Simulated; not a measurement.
# In5Bi3: the cost of one run

Program: an electronic-structure code. Level of theory: DFT PBE, scalar-relativistic, plane waves, PAW. These are calculated values, not measurements.

## Step 1: The structure to begin with

The structure is tetragonal, space group I4/mcm (No. 140). The conventional cell has a = 8.484 Å, b = 8.484 Å, c = 12.590 Å, α = 90.00°, β = 90.00°, γ = 90.00°. In (site symmetry m) is surrounded by 5 Bi at 3.17 to 3.42 Å and 4 In at 3.26 to 3.49 Å. Around In (site symmetry 4/m) lie 6 Bi at 3.15 to 3.21 Å. Around Bi (site symmetry m2m) lie 8 In at 3.17 to 3.29 Å. Around Bi (site symmetry 422) lie 10 In at 3.15 to 3.42 Å.

Structure file:

```
CELL_PARAMETERS angstrom
-4.24200 4.24200 6.29500
4.24200 -4.24200 6.29500
4.24200 4.24200 -6.29500
ATOMIC_POSITIONS crystal
In 0.81030 0.31030 0.79060
In 0.31030 0.51970 0.50000
In 0.51970 0.01970 0.20940
In 0.01970 0.81030 0.50000
In 0.68970 0.48030 0.50000
In 0.18970 0.68970 0.20940
In 0.98030 0.18970 0.50000
In 0.48030 0.98030 0.79060
In 0.00000 0.00000 0.00000
In 0.50000 0.50000 0.00000
Bi 0.84480 0.34480 0.18960
Bi 0.34480 0.15520 0.50000
Bi 0.15520 0.65520 0.81040
Bi 0.65520 0.84480 0.50000
Bi 0.25000 0.25000 0.00000
Bi 0.75000 0.75000 0.00000
```

(A quick probe on a coarse mesh, which set the mesh and smearing, is not shown.)

## Step 3: The relaxation

File input.yaml:

```yaml
crystal:
  lattice:
    - [-4.242, 4.242, 6.295]
    - [4.242, -4.242, 6.295]
    - [4.242, 4.242, -6.295]
  atoms:
    - { symbol: In, position: [0.8103, 0.3103, 0.7906] }
    - { symbol: In, position: [0.3103, 0.5197, 0.5] }
    - { symbol: In, position: [0.5197, 0.0197, 0.2094] }
    - { symbol: In, position: [0.0197, 0.8103, 0.5] }
    - { symbol: In, position: [0.6897, 0.4803, 0.5] }
    - { symbol: In, position: [0.1897, 0.6897, 0.2094] }
    - { symbol: In, position: [0.9803, 0.1897, 0.5] }
    - { symbol: In, position: [0.4803, 0.9803, 0.7906] }
    - { symbol: In, position: [0.0, 0.0, 0.0] }
    - { symbol: In, position: [0.5, 0.5, 0.0] }
    - { symbol: Bi, position: [0.8448, 0.3448, 0.1896] }
    - { symbol: Bi, position: [0.3448, 0.1552, 0.5] }
    - { symbol: Bi, position: [0.1552, 0.6552, 0.8104] }
    - { symbol: Bi, position: [0.6552, 0.8448, 0.5] }
    - { symbol: Bi, position: [0.25, 0.25, 0.0] }
    - { symbol: Bi, position: [0.75, 0.75, 0.0] }
basis:
  ecutwfc: 420
kpoints:
  mp_grid: { grid: [6, 6, 6] }
hamiltonian:
  xc: pbe
scf:
  occupations: { method: gaussian, width: 0.1 }
output:
  forces: true
  stress: true
  eigenvalues: true
  write_density: true
  write_potential: true
  elf: true
  volumetric_format: npy
relax:
  adjacent_minimum: "off"
  f_tol: 0.01
  max_steps: 80
  cell: { stress_tol: 0.05 }
```

Run with:

```bash
dft run input.yaml --threads 4 --pin off --max-ram 10240MiB --backend cpu --events-out ev --progress --plain --runs-dir out
```

What time and memory should one allow on 4 threads of Intel Xeon 6975P-C (Granite Rapids), shared host?

About 3.1 min, with a peak of 2.5 GiB.
